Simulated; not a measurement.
# Ga2PN: optical response, part 3 of 4

This session takes Ga2PN and sets out to relax the cell, tighten the relaxation for response calculations, compute the optical spectrum and derive Seebeck coefficients and conductivity over τ.

DFT PBE, scalar-relativistic, plane waves, PAW. This is a trial structure built by rule; it need not be a known or stable form of this composition.

## 5. Relaxing to 0.001 eV/Å, with the smearing for a metal

The response runs start from a cell at rest, found with their own mesh and filling of the bands.

Contents of input.yaml:

```yaml
crystal:
  lattice:
    - [3.5529193989, 0.0, 0.0]
    - [-1.7764596994, 3.076918457, 0.0]
    - [0.0, 0.0, 5.9009533402]
  atoms:
    - { symbol: Ga, position: [0.0, 0.0, 0.4667672909] }
    - { symbol: Ga, position: [0.6666666667, 0.3333333333, 0.0378685235] }
    - { symbol: P, position: [0.0, 0.0, 0.8704457849] }
    - { symbol: "N", position: [0.6666666667, 0.3333333333, 0.3729184007] }
basis:
  ecutwfc: 420
kpoints:
  mp_grid: { grid: [12, 12, 8] }
hamiltonian:
  xc: pbe
scf:
  occupations: { method: fermi_dirac, width: 0.15 }
output:
  forces: true
  stress: true
  eigenvalues: true
relax:
  adjacent_minimum: "off"
  f_tol: 0.001
  max_steps: 60
  cell: { stress_tol: 0.01 }
```

Started as:

```sh
dft run input.yaml --threads 2 --pin off --max-ram 6144MiB --backend cpu --events-out ev --progress --plain --runs-dir out
```

What it wrote:

```text
Warning: RAYON_NUM_THREADS=2 ignored (pool sized by the plan → 2); use --threads N
[... 10 set-up lines as earlier in the session ...]
Crystal: 4 atoms, lattice volume = 64.509 Å³
Basis set: ecut = 420 eV, 1285 PW (Γ), exchange–correlation on 48×48×80 points (8 copies of the dense FFT grid, shifted against one another)
Bands: 22, of which v1, the nominal top of the filled ones, is band 18 counted from 1 (17 counted from 0)
[... 2 set-up lines as earlier in the session ...]
k-points: 131 of 1152 (time reversal used)
[... 10 set-up lines as earlier in the session ...]
SCF iter   1: F=—  HF=-8706.425724 eV  |F-HF|=—  |Δ(HF+E_count)|=         —  Δρ=2.45e-3  dr2=6.09e-3  ethr=1.77e-3  ⟨swp⟩=5.7  Hψ=13205  notcnv=0
preconditioner: auto → Kerker (q_TF=auto, 2.476 Å⁻¹)  [metal: Δε(μ)=0.051 eV  Ē_g=14.605 eV  σ=0.150 eV  W_gap=0.08  n_scr=22 (ndim 8)  ℏωp=27.7 eV  f_vac=0.013  D(μ)=0.28/eV (n_scr^D=0)]
SCF iter   2: F=—  HF=-8706.425389 eV  |F-HF|=—  |Δ(HF+E_count)|=   3.36e-4  Δρ=1.04e-3  dr2=1.50e-3  ethr=1.69e-5  ⟨swp⟩=2.5  Hψ=5655  notcnv=0
SCF iter   3: F=—  HF=-8706.425321 eV  |F-HF|=—  |Δ(HF+E_count)|=   6.79e-5  Δρ=5.14e-4  dr2=6.29e-4  ethr=4.16e-6  ⟨swp⟩=1.2  Hψ=3057  notcnv=0
SCF iter   4: F=—  HF=-8706.425253 eV  |F-HF|=—  |Δ(HF+E_count)|=   6.79e-5  Δρ=2.09e-4  dr2=7.86e-5  ethr=1.75e-6  ⟨swp⟩=2.9  Hψ=4625  notcnv=0
SCF iter   5: F=—  HF=-8706.425221 eV  |F-HF|=—  |Δ(HF+E_count)|=   3.18e-5  Δρ=1.40e-4  dr2=2.65e-5  ethr=2.18e-7  ⟨swp⟩=2.6  Hψ=5477  notcnv=0
SCF iter   6: F=—  HF=-8706.425219 eV  |F-HF|=—  |Δ(HF+E_count)|=   1.72e-6  Δρ=4.44e-5  dr2=1.97e-6  ethr=7.35e-8  ⟨swp⟩=2.1  Hψ=4418  notcnv=0
SCF iter   7: F=—  HF=-8706.425220 eV  |F-HF|=—  |Δ(HF+E_count)|=   6.01e-7  Δρ=1.91e-5  dr2=2.18e-7  ethr=5.48e-9  ⟨swp⟩=2.5  Hψ=5231  notcnv=0
SCF iter   8: F=-8706.425220 eV  HF=-8706.425220 eV  |F-HF|=5.03e-8  |Δ(HF+E_count)|=   7.58e-8  Δρ=8.19e-6  dr2=5.26e-8  ethr=2.78e-10  ⟨swp⟩=7.6  Hψ=14428  notcnv=0
SCF 1 converged in 8 iterations: F = -8706.425220 eV  dr2 = 5.26e-8
relax step   1: F+E_penalty+E_count = -8706.42521979 eV  Δ(F+E_penalty+E_count) = +0.000e0 eV  max|allowed force component| = 3.931e-2 eV/Å  Δτ_max = 0.0000 Å  P = +0.061 GPa  Ω = 64.509 Å³  (8 SCF iters, dr2 threshold 1.00e-7 eV, accepted)
Crystal: 4 atoms, lattice volume = 64.523 Å³
[... 2 set-up lines as earlier in the session ...]
iter 1 solved again at ethr=3.55e-8 eV; its pass at ethr=3.10e-3 eV (dr2=1.28e-5 eV) is discarded
SCF iter   1: F=—  HF=-8706.425301 eV  |F-HF|=—  |Δ(HF+E_count)|=         —  Δρ=1.98e-4  dr2=1.33e-5  ethr=3.55e-8  ⟨swp⟩=2.8  Hψ=15659  notcnv=0
preconditioner: auto → Kerker (q_TF=auto, 2.475 Å⁻¹)  [metal: Δε(μ)=0.049 eV  Ē_g=14.601 eV  σ=0.150 eV  W_gap=0.08  n_scr=22 (ndim 8)  ℏωp=27.7 eV  f_vac=0.014  D(μ)=0.30/eV (n_scr^D=0)]
SCF iter   2: F=—  HF=-8706.425284 eV  |F-HF|=—  |Δ(HF+E_count)|=   1.77e-5  Δρ=1.00e-4  dr2=4.28e-6  ethr=3.55e-8  ⟨swp⟩=2.2  Hψ=4812  notcnv=0
SCF iter   3: F=—  HF=-8706.425283 eV  |F-HF|=—  |Δ(HF+E_count)|=   4.60e-7  Δρ=2.60e-5  dr2=7.33e-7  ethr=1.19e-8  ⟨swp⟩=2.4  Hψ=5199  notcnv=0
SCF iter   4: F=—  HF=-8706.425283 eV  |F-HF|=—  |Δ(HF+E_count)|=   8.17e-8  Δρ=1.17e-5  dr2=3.38e-7  ethr=2.04e-9  ⟨swp⟩=2.8  Hψ=5343  notcnv=0
SCF iter   5: F=-8706.425283 eV  HF=-8706.425283 eV  |F-HF|=8.58e-8  |Δ(HF+E_count)|=   4.36e-8  Δρ=6.97e-6  dr2=8.74e-8  ethr=2.68e-10  ⟨swp⟩=4.2  Hψ=15073  notcnv=0
SCF 2 converged in 5 iterations: F = -8706.425283 eV  dr2 = 8.74e-8
relax step   2: F+E_penalty+E_count = -8706.42528310 eV  Δ(F+E_penalty+E_count) = -6.331e-5 eV  max|allowed force component| = 1.286e-2 eV/Å  Δτ_max = 0.0017 Å  P = +0.019 GPa  Ω = 64.523 Å³  energy of the carried Pulay correction = -1.627e-5 eV  (5 SCF iters, dr2 threshold 9.66e-8 eV, accepted)
Crystal: 4 atoms, lattice volume = 64.533 Å³
iter 1 solved again at ethr=8.86e-9 eV; its pass at ethr=3.10e-3 eV (dr2=3.19e-6 eV) is discarded
SCF iter   1: F=—  HF=-8706.425296 eV  |F-HF|=—  |Δ(HF+E_count)|=         —  Δρ=8.71e-5  dr2=3.33e-6  ethr=8.86e-9  ⟨swp⟩=2.5  Hψ=15463  notcnv=0
preconditioner: auto → Kerker (q_TF=auto, 2.475 Å⁻¹)  [metal: Δε(μ)=0.044 eV  Ē_g=14.600 eV  σ=0.150 eV  W_gap=0.07  n_scr=22 (ndim 8)  ℏωp=27.7 eV  f_vac=0.014  D(μ)=0.30/eV (n_scr^D=0)]
SCF iter   2: F=—  HF=-8706.425279 eV  |F-HF|=—  |Δ(HF+E_count)|=   1.64e-5  Δρ=4.44e-5  dr2=1.08e-6  ethr=8.86e-9  ⟨swp⟩=2.6  Hψ=4555  notcnv=0
SCF iter   3: F=—  HF=-8706.425279 eV  |F-HF|=—  |Δ(HF+E_count)|=   1.28e-7  Δρ=1.30e-5  dr2=1.94e-7  ethr=2.99e-9  ⟨swp⟩=2.4  Hψ=4919  notcnv=0
SCF iter   4: F=—  HF=-8706.425279 eV  |F-HF|=—  |Δ(HF+E_count)|=   3.54e-8  Δρ=5.89e-6  dr2=7.72e-8  ethr=5.39e-10  ⟨swp⟩=2.2  Hψ=4875  notcnv=0
SCF iter   5: F=—  HF=-8706.425279 eV  |F-HF|=—  |Δ(HF+E_count)|=   9.59e-9  Δρ=4.05e-6  dr2=2.87e-8  ethr=2.14e-10  ⟨swp⟩=2.0  Hψ=4524  notcnv=0
SCF iter   6: F=-8706.425279 eV  HF=-8706.425279 eV  |F-HF|=1.44e-9  |Δ(HF+E_count)|=   5.11e-9  Δρ=1.43e-6  dr2=3.10e-9  ethr=2.87e-11  ⟨swp⟩=4.0  Hψ=14218  notcnv=0
SCF 3 converged in 6 iterations: F = -8706.425279 eV  dr2 = 3.10e-9
relax step   3: F+E_penalty+E_count = -8706.42527931 eV  Δ(F+E_penalty+E_count) = +3.790e-6 eV  max|allowed force component| = 1.051e-3 eV/Å  Δτ_max = 0.0007 Å  P = -0.001 GPa  Ω = 64.533 Å³  energy of the carried Pulay correction = -2.810e-5 eV  (6 SCF iters, dr2 threshold 1.03e-8 eV, accepted)
Crystal: 4 atoms, lattice volume = 64.532 Å³
iter 1 solved again at ethr=3.76e-11 eV; its pass at ethr=3.10e-3 eV (dr2=1.35e-8 eV) is discarded
SCF iter   1: F=—  HF=-8706.425296 eV  |F-HF|=—  |Δ(HF+E_count)|=         —  Δρ=4.66e-6  dr2=1.45e-8  ethr=3.76e-11  ⟨swp⟩=3.0  Hψ=16228  notcnv=0
SCF iter   2: F=—  HF=-8706.425280 eV  |F-HF|=—  |Δ(HF+E_count)|=   1.59e-5  Δρ=2.58e-6  dr2=6.40e-9  ethr=3.76e-11  ⟨swp⟩=2.0  Hψ=5248  notcnv=0
SCF iter   3: F=—  HF=-8706.425280 eV  |F-HF|=—  |Δ(HF+E_count)|=   1.10e-9  Δρ=1.13e-6  dr2=1.65e-9  ethr=1.78e-11  ⟨swp⟩=2.8  Hψ=5197  notcnv=0
SCF iter   4: F=—  HF=-8706.425280 eV  |F-HF|=—  |Δ(HF+E_count)|=  3.15e-10  Δρ=5.13e-7  dr2=5.20e-10  ethr=4.57e-12  ⟨swp⟩=2.0  Hψ=4560  notcnv=0
SCF iter   5: F=—  HF=-8706.425280 eV  |F-HF|=—  |Δ(HF+E_count)|=  5.46e-11  Δρ=2.91e-7  dr2=1.57e-10  ethr=1.44e-12  ⟨swp⟩=2.4  Hψ=5226  notcnv=0
SCF iter   6: F=-8706.425280 eV  HF=-8706.425280 eV  |F-HF|=1.82e-12  |Δ(HF+E_count)|=  3.46e-11  Δρ=1.55e-7  dr2=1.16e-11  ethr=1.00e-12  ⟨swp⟩=5.0  Hψ=11161  notcnv=0
SCF 4 converged in 6 iterations: F = -8706.425280 eV  dr2 = 1.16e-11
relax step   4: F+E_penalty+E_count = -8706.42528014 eV  Δ(F+E_penalty+E_count) = -8.372e-7 eV  max|allowed force component| = 5.070e-4 eV/Å  Δτ_max = 0.0000 Å  P = -0.000 GPa  Ω = 64.532 Å³  energy of the carried Pulay correction = -2.732e-5 eV  (6 SCF iters, dr2 threshold 6.90e-11 eV, accepted)
[... 1 set-up line as earlier in the session ...]
iter 1 solved again at ethr=1.12e-7 eV; its pass at ethr=3.10e-3 eV (dr2=4.02e-5 eV) is discarded
SCF iter   1: F=—  HF=-8706.425332 eV  |F-HF|=—  |Δ(HF+E_count)|=         —  Δρ=2.74e-6  dr2=7.84e-10  ethr=1.12e-7  ⟨swp⟩=4.1  Hψ=21788  notcnv=0
eigensolver tolerance schedule: the retry pair's looser diagonalisation over-reported the residual by 51328.97 of it (diagonalisation noise at an unbounded share of the residual, at the tolerance the schedule requests for it); recorded, not acted on — ethr = c·dr2/N_el stays at c = 1.0e-1
preconditioner: auto → Kerker (q_TF=auto, 2.475 Å⁻¹)  [metal: Δε(μ)=0.043 eV  Ē_g=14.600 eV  σ=0.150 eV  W_gap=0.07  n_scr=22 (ndim 8)  ℏωp=27.7 eV  f_vac=0.014  D(μ)=0.30/eV (n_scr^D=0)]
SCF iter   2: F=—  HF=-8706.425317 eV  |F-HF|=—  |Δ(HF+E_count)|=   1.53e-5  Δρ=1.60e-6  dr2=3.34e-10  ethr=2.18e-12  ⟨swp⟩=3.9  Hψ=7634  notcnv=0
SCF iter   3: F=—  HF=-8706.425317 eV  |F-HF|=—  |Δ(HF+E_count)|=  7.33e-10  Δρ=7.45e-7  dr2=6.96e-11  ethr=1.00e-12  ⟨swp⟩=3.0  Hψ=5510  notcnv=0
SCF iter   4: F=—  HF=-8706.425317 eV  |F-HF|=—  |Δ(HF+E_count)|=  2.04e-10  Δρ=1.20e-7  dr2=5.83e-12  ethr=1.00e-12  ⟨swp⟩=2.4  Hψ=5149  notcnv=0
SCF iter   5: F=-8706.425317 eV  HF=-8706.425317 eV  |F-HF|=0.00e0  |Δ(HF+E_count)|=  3.64e-12  Δρ=2.96e-8  dr2=6.18e-13  ethr=1.00e-12  ⟨swp⟩=7.3  Hψ=15472  notcnv=0
SCF 5 converged in 5 iterations: F = -8706.425317 eV  dr2 = 6.18e-13
relax step   5: F+E_penalty+E_count = -8706.42531660 eV  Δ(F+E_penalty+E_count) = -3.646e-5 eV  max|allowed force component| = 4.846e-4 eV/Å  Δτ_max = 0.0000 Å  P = +0.000 GPa  Ω = 64.532 Å³  stress off target by 6.22e-3 GPa  SCF on the basis re-selected at this cell (its energy is not comparable with the rows above)  (5 SCF iters)
basis re-selected at this cell: Δ(F+E_penalty+E_count) = -3.646e-5 eV, ΔP = +0.001 GPa vs the last step (what re-selecting the basis moved, of the pressure what is left beyond the Pulay correction that the steps carried, after the strain that the cell walked since its last selection, with what the two solves' SCF thresholds leave and, on support functions, any second-order correction that the steps lacked; it is no measure of the basis error at this ecutwfc). This SCF's stress stands 6.22e-3 GPa from its target on what of the cell is left free (relax.cell.stress_tol is 1.00e-2 GPa) and its largest allowed force component is 4.85e-4 eV/Å (relax.f_tol is 1.00e-3 eV/Å): within both
SCF converged after 5 iterations
Free energy (F): -8706.425317 eV
Harris-Foulkes:  -8706.425317 eV  (|F-HF|=0.00e0)
Internal energy: -8706.402555 eV  (E = F + TS)
E sigma→0 (E₀):  -8706.413936 eV
Entropy (-TS):   -0.022762 eV (-5.690 meV/atom)
Fermi energy:    8.686675 eV
--- Per-component energies (eV) ---
  E_band       = -89.229028
  E_kinetic    = 429.451561
  E_local      = -4349.253410  (includes V_loc(G=0)·N_el)
  E_nonlocal   = 933.058230
  E_hartree    = 2002.394892
  E_xc         = -258.509907
  E_vxc        = -251.657153  (∫ρ·V_xc dr)
  E_paw        = -4678.029629  (= ΣΔE_a)
  E_vpaw       = -855.617876  (= ΣTr[D̂ρ^β])
  E_aug_tail   = -0.000130  (compensation charges beyond the density's cutoff)
  E_ewald      = -2785.514163
  E_smearing   = -0.022762  (= −TS)
  E_closure    = 0.000000  (closes the sum)
  Σ components = -8706.425317   (vs F -8706.425317, Δ=0.00e0)
--- Forces (eV/Å), atoms counted from 1 ---
  atom   1  Ga    -0.00000000    -0.00000000     0.00038306
  atom   2  Ga     0.00000000     0.00000000     0.00020158
  atom   3  P     -0.00000000    -0.00000000    -0.00010055
  atom   4  N      0.00000000     0.00000000    -0.00048471
  max |Σ_I F_I| component: 6.15e-7 eV/Å
--- Stress (GPa, compression-positive) ---
       -0.002371       0.000000       0.000000
        0.000000      -0.002371       0.000000
        0.000000       0.000000       0.006215
  P = ⅓ Tr σ = 0.0005 GPa (0.005 kbar)
--- Band table (eV; the first three rows and the last of 131) ---
  k-point 0: bands = ["-7.4498", "-6.6628", "-6.6628", "-6.5914", "-6.5834", "-6.5834", "-6.1682", "-6.1682", "-6.0219", "-6.0219", "-5.9188", "-3.3609", "1.0488", "6.0492", "6.0492", "7.2131", "7.5016", "8.7780", "8.7780", "12.2880", "13.5598", "13.5598"]
  k-point 1: bands = ["-7.4465", "-6.6628", "-6.6628", "-6.5839", "-6.5835", "-6.5835", "-6.1680", "-6.1680", "-6.0220", "-6.0220", "-5.9014", "-3.4665", "1.2629", "6.0592", "6.0592", "6.5078", "8.1011", "8.7581", "8.7581", "12.3631", "13.5865", "13.5865"]
  k-point 2: bands = ["-7.4388", "-6.6627", "-6.6627", "-6.5837", "-6.5837", "-6.5664", "-6.1678", "-6.1678", "-6.0221", "-6.0221", "-5.8530", "-3.7086", "1.8331", "5.5964", "6.0839", "6.0839", "8.7037", "8.7095", "8.7095", "12.4876", "13.1439", "13.6648"]
  k-point 130: bands = ["-7.3754", "-6.6920", "-6.6409", "-6.6019", "-6.5576", "-6.2887", "-6.2118", "-6.1199", "-6.0493", "-6.0469", "-4.7283", "-1.2325", "1.3446", "1.6438", "3.5276", "4.3194", "5.6788", "6.6074", "11.0377", "11.6485", "12.2059", "13.3763"]
--- Relaxed structure (4 steps of the walk, 4 accepted, 1 SCFs on fresh bases) ---
  F+E_penalty+E_count = -8706.42531660 eV   max|allowed force component| = 4.846e-4 eV/Å   (the final SCF, on the basis selected at the relaxed cell)
  cell:  # Å, volume = 64.5319 Å³
    - [3.552294279069842, -2.8862494817512864e-11, -1.6098564405056308e-19]
    - [-1.7761471395099255, 3.076377087407043, 2.6570955958316116e-20]
    - [-2.6737695605721623e-19, -1.0341204036288776e-19, 5.90508028034198]
  atoms:
    - { symbol: Ga, position: [-3.6963588207894245e-17, 1.9643794489843836e-20, 0.4664905137626459] }
    - { symbol: Ga, position: [0.6666666666666665, 0.33333333333333326, 0.0382779596711112] }
    - { symbol: P, position: [-3.6982380775021094e-17, 1.1224377215307904e-20, 0.870287635668911] }
    - { symbol: N, position: [0.6666666666666665, 0.33333333333333326, 0.3729438908973319] }
```

Run time: 54 s. Hardware: 2 threads of Oxide Virtual Turin-like (Zen 5), shared host; peak memory 0.54 GiB.

Step by step:

```
step  E - E(step 1) (eV/cell)  largest force component (eV/Å)  pressure (GPa)  volume (Å³)
   1                   0.0000                          0.0393            0.06        64.51
   2                  -0.0001                          0.0129            0.02        64.52
   3                  -0.0001                          0.0011            0.00        64.53
   4                  -0.0001                          0.0005            0.00        64.53
   5                  -0.0001                          0.0005            0.00        64.53
```

Step 1 is the start. Step 5 repeats the geometry before it on a plane-wave basis chosen anew for that cell, so its energy need not be comparable with the rows above.

|  | before | after | change |
| --- | --- | --- | --- |
| a (Å) | 3.553 | 3.552 | 0.0 % |
| b (Å) | 3.553 | 3.552 | 0.0 % |
| c (Å) | 5.901 | 5.905 | +0.1 % |
| volume (Å³/atom) | 16.13 | 16.13 | 0.0 % |
| shortest distance (Å) | 1.977 | 1.976 | 0.0 % |
| space group (0.01 Å) | P3m1 | P3m1 | same |

The run keeps the 6 symmetry operations of the start, so it could not have lowered the symmetry.

## 6. Optical spectrum

Contents of input.yaml:

```yaml
crystal:
  lattice:
    - [3.5522942791, 0.0, 0.0]
    - [-1.7761471395, 3.0763770874, 0.0]
    - [0.0, 0.0, 5.9050802803]
  atoms:
    - { symbol: Ga, position: [0.0, 0.0, 0.4664905138] }
    - { symbol: Ga, position: [0.6666666667, 0.3333333333, 0.0382779597] }
    - { symbol: P, position: [0.0, 0.0, 0.8702876357] }
    - { symbol: "N", position: [0.6666666667, 0.3333333333, 0.3729438909] }
basis:
  ecutwfc: 420
kpoints:
  mp_grid: { grid: [12, 12, 8] }
hamiltonian:
  xc: pbe
scf:
  occupations: { method: fermi_dirac, width: 0.15 }
  n_extra_bands: 16
output:
  eigenvalues: true
  optics: { e_range: [0, 14], sigma: 0.1, nscf_kmesh: { grid: [24, 24, 12] } }
checkpoint:
  read: start.run
  write: ck
  compress: false
  write_wavefunctions: false
  write_every: 100000
```

Started as:

```sh
dft run input.yaml --threads 2 --pin off --max-ram 6144MiB --backend cpu --events-out ev --progress --plain --runs-dir out
```

What it wrote:

```text
Warning: checkpoint.read: basis.xc_grid differs: saved 2, current 1 (points along each axis for each point of the dense box; where the key is left out runs that use forces, runs that use the stress, dielectric runs by a finite field, finite-displacement phonons, runs of phonons.displacement_patterns under a GGA or a meta-GGA, phonons by method: dfpt, dielectric runs by the response, runs on support functions, runs on PAW files under a meta-GGA or a hybrid on one, runs at kind: all_electron or under a hybrid on a GGA, runs under a text's formulas of a gradient, and runs on PAW files that evaluate rPW86 or Becke's exchange or LYP's correlation can take a finer level, which can go by the root key accuracy; a number is taken as typed: the saved number, typed, holds this deck to the state's level, where the deck is accepted there); the SCF iterates at this deck's level from the saved density; a trajectory continued from that state goes on on another energy surface; basis.xc_grid: 2, typed and accepted, keeps it on the saved one
Warning: RAYON_NUM_THREADS=2 ignored (pool sized by the plan → 2); use --threads N
scf.n_extra_bands = 16 over 18 filled bands (N_el = 36.0): the run solves 34 bands
[... 10 set-up lines as earlier in the session ...]
Crystal: 4 atoms, lattice volume = 64.532 Å³
Basis set: ecut = 420 eV, 1285 PW (Γ)
Bands: 34, of which v1, the nominal top of the filled ones, is band 18 counted from 1 (17 counted from 0)
[... 2 set-up lines as earlier in the session ...]
k-points: 131 of 1152 (time reversal used)
[... 7 set-up lines as earlier in the session ...]
Initial density: read from a saved state, or passed on in memory by an earlier SCF of this step, an earlier step, the calling program or the single point that the run made first
[... 2 set-up lines as earlier in the session ...]
iter 1 solved again at ethr=2.43e-7 eV; its pass at ethr=3.10e-3 eV (dr2=8.74e-5 eV) is discarded
SCF iter   1: F=—  HF=-8706.425308 eV  |F-HF|=—  |Δ(HF+E_count)|=         —  Δρ=8.32e-7  dr2=2.43e-10  ethr=2.43e-7  ⟨swp⟩=3.6  Hψ=33785  notcnv=0
eigensolver tolerance schedule: the retry pair's looser diagonalisation over-reported the residual by 359312.14 of it (diagonalisation noise at an unbounded share of the residual, at the tolerance the schedule requests for it); recorded, not acted on — ethr = c·dr2/N_el stays at c = 1.0e-1
preconditioner: auto → Kerker (q_TF=auto, 2.475 Å⁻¹)  [metal: Δε(μ)=0.043 eV  Ē_g=20.604 eV  σ=0.150 eV  W_gap=0.07  n_scr=22 (ndim 8)  ℏωp=27.7 eV  f_vac=0.014  D(μ)=0.30/eV (n_scr^D=0)]
SCF iter   2: F=—  HF=-8706.425307 eV  |F-HF|=—  |Δ(HF+E_count)|=   1.48e-7  Δρ=4.50e-7  dr2=6.52e-11  ethr=1.00e-12  ⟨swp⟩=4.0  Hψ=9881  notcnv=0
SCF iter   3: F=—  HF=-8706.425307 eV  |F-HF|=—  |Δ(HF+E_count)|=  6.37e-11  Δρ=2.45e-7  dr2=1.59e-11  ethr=1.00e-12  ⟨swp⟩=2.0  Hψ=5069  notcnv=0
SCF iter   4: F=-8706.425307 eV  HF=-8706.425307 eV  |F-HF|=7.28e-12  |Δ(HF+E_count)|=    0.00e0  Δρ=1.11e-7  dr2=4.16e-12  ethr=1.00e-12  ⟨swp⟩=5.9  Hψ=15234  notcnv=0
SCF 1 converged in 4 iterations: F = -8706.425307 eV  dr2 = 4.16e-12
NSCF: frozen V_eff on 667 k-points
Optics k sum: 0 of 667 k-points
[...]
SCF converged after 4 iterations
Free energy (F): -8706.425307 eV
Harris-Foulkes:  -8706.425307 eV  (|F-HF|=7.28e-12)
Internal energy: -8706.402546 eV  (E = F + TS)
E sigma→0 (E₀):  -8706.413927 eV
Entropy (-TS):   -0.022761 eV (-5.690 meV/atom)
Fermi energy:    8.686672 eV
--- Per-component energies (eV) ---
  E_band       = -89.229024
  E_kinetic    = 429.451630
  E_local      = -4349.253444  (includes V_loc(G=0)·N_el)
  E_nonlocal   = 933.058236
  E_hartree    = 2002.394868
  E_xc         = -258.509917
  E_vxc        = -251.657214  (∫ρ·V_xc dr)
  E_paw        = -4678.029627  (= ΣΔE_a)
  E_vpaw       = -855.617773  (= ΣTr[D̂ρ^β])
  E_aug_tail   = -0.000130  (compensation charges beyond the density's cutoff)
  E_ewald      = -2785.514163
  E_smearing   = -0.022761  (= −TS)
  E_closure    = 0.000000  (closes the sum)
  Σ components = -8706.425307   (vs F -8706.425307, Δ=0.00e0)
--- Band table (eV; the first three rows and the last of 131) ---
  k-point 0: bands = ["-7.4498", "-6.6628", "-6.6628", "-6.5914", "-6.5834", "-6.5834", "-6.1682", "-6.1682", "-6.0219", "-6.0219", "-5.9188", "-3.3609", "1.0488", "6.0492", "6.0492", "7.2131", "7.5016", "8.7780", "8.7780", "12.2880", "13.5598", "13.5598", "14.1205", "15.7981", "15.7981", "16.6403", "18.0196", "18.0196", "18.5739", "19.9774", "21.0492", "21.0492", "21.7604", "24.8889"]
  k-point 1: bands = ["-7.4465", "-6.6628", "-6.6628", "-6.5839", "-6.5835", "-6.5835", "-6.1680", "-6.1680", "-6.0220", "-6.0220", "-5.9014", "-3.4665", "1.2629", "6.0592", "6.0592", "6.5078", "8.1011", "8.7581", "8.7581", "12.3631", "13.5865", "13.5865", "13.7584", "15.6496", "15.6496", "16.7636", "18.2274", "18.2274", "18.6058", "20.2396", "21.2452", "21.2452", "21.8211", "24.7880"]
  k-point 2: bands = ["-7.4388", "-6.6627", "-6.6627", "-6.5837", "-6.5837", "-6.5664", "-6.1678", "-6.1678", "-6.0221", "-6.0221", "-5.8530", "-3.7086", "1.8331", "5.5964", "6.0839", "6.0839", "8.7037", "8.7095", "8.7095", "12.4876", "13.1439", "13.6648", "13.6648", "15.3269", "15.3269", "16.7422", "18.7354", "18.7354", "18.7822", "20.7807", "21.7786", "21.7786", "22.0697", "24.1623"]
  k-point 130: bands = ["-7.3754", "-6.6920", "-6.6409", "-6.6019", "-6.5576", "-6.2887", "-6.2118", "-6.1199", "-6.0493", "-6.0469", "-4.7283", "-1.2325", "1.3446", "1.6438", "3.5276", "4.3194", "5.6788", "6.6074", "11.0377", "11.6485", "12.2059", "13.3763", "14.8327", "16.7172", "17.2626", "17.4921", "18.2156", "18.8756", "20.0576", "23.1227", "23.9844", "24.2228", "26.7875", "27.5675"]
```

It took 6.9 min on 2 threads of Oxide Virtual Turin-like (Zen 5), shared host; peak memory 3.7 GiB.

This is the independent-particle response: no local fields and no excitons. The Drude term is undamped. The solved bands cover transitions up to 12.0 eV in what follows. From optics.tsv, light polarised along x:

```csv
E (eV),ε₁,ε₂
0.6,-5.01,4.27
1.2,4.88,0.46
1.8,8.05,0.51
2.4,10.32,0.84
3.0,12.37,2.87
3.6,17.35,5.19
4.2,8.35,18.44
4.8,4.43,14.73
5.4,-1.27,12.30
6.0,-1.97,10.88
6.6,-2.97,9.32
7.2,-3.19,5.35
7.8,-2.07,5.20
8.4,-2.64,4.72
9.0,-3.12,3.36
9.6,-2.64,2.67
10.2,-2.17,2.04
10.8,-1.87,1.97
11.4,-1.77,1.20
12.0,-1.33,1.35
```

(Part 3 of 4 ends here.)
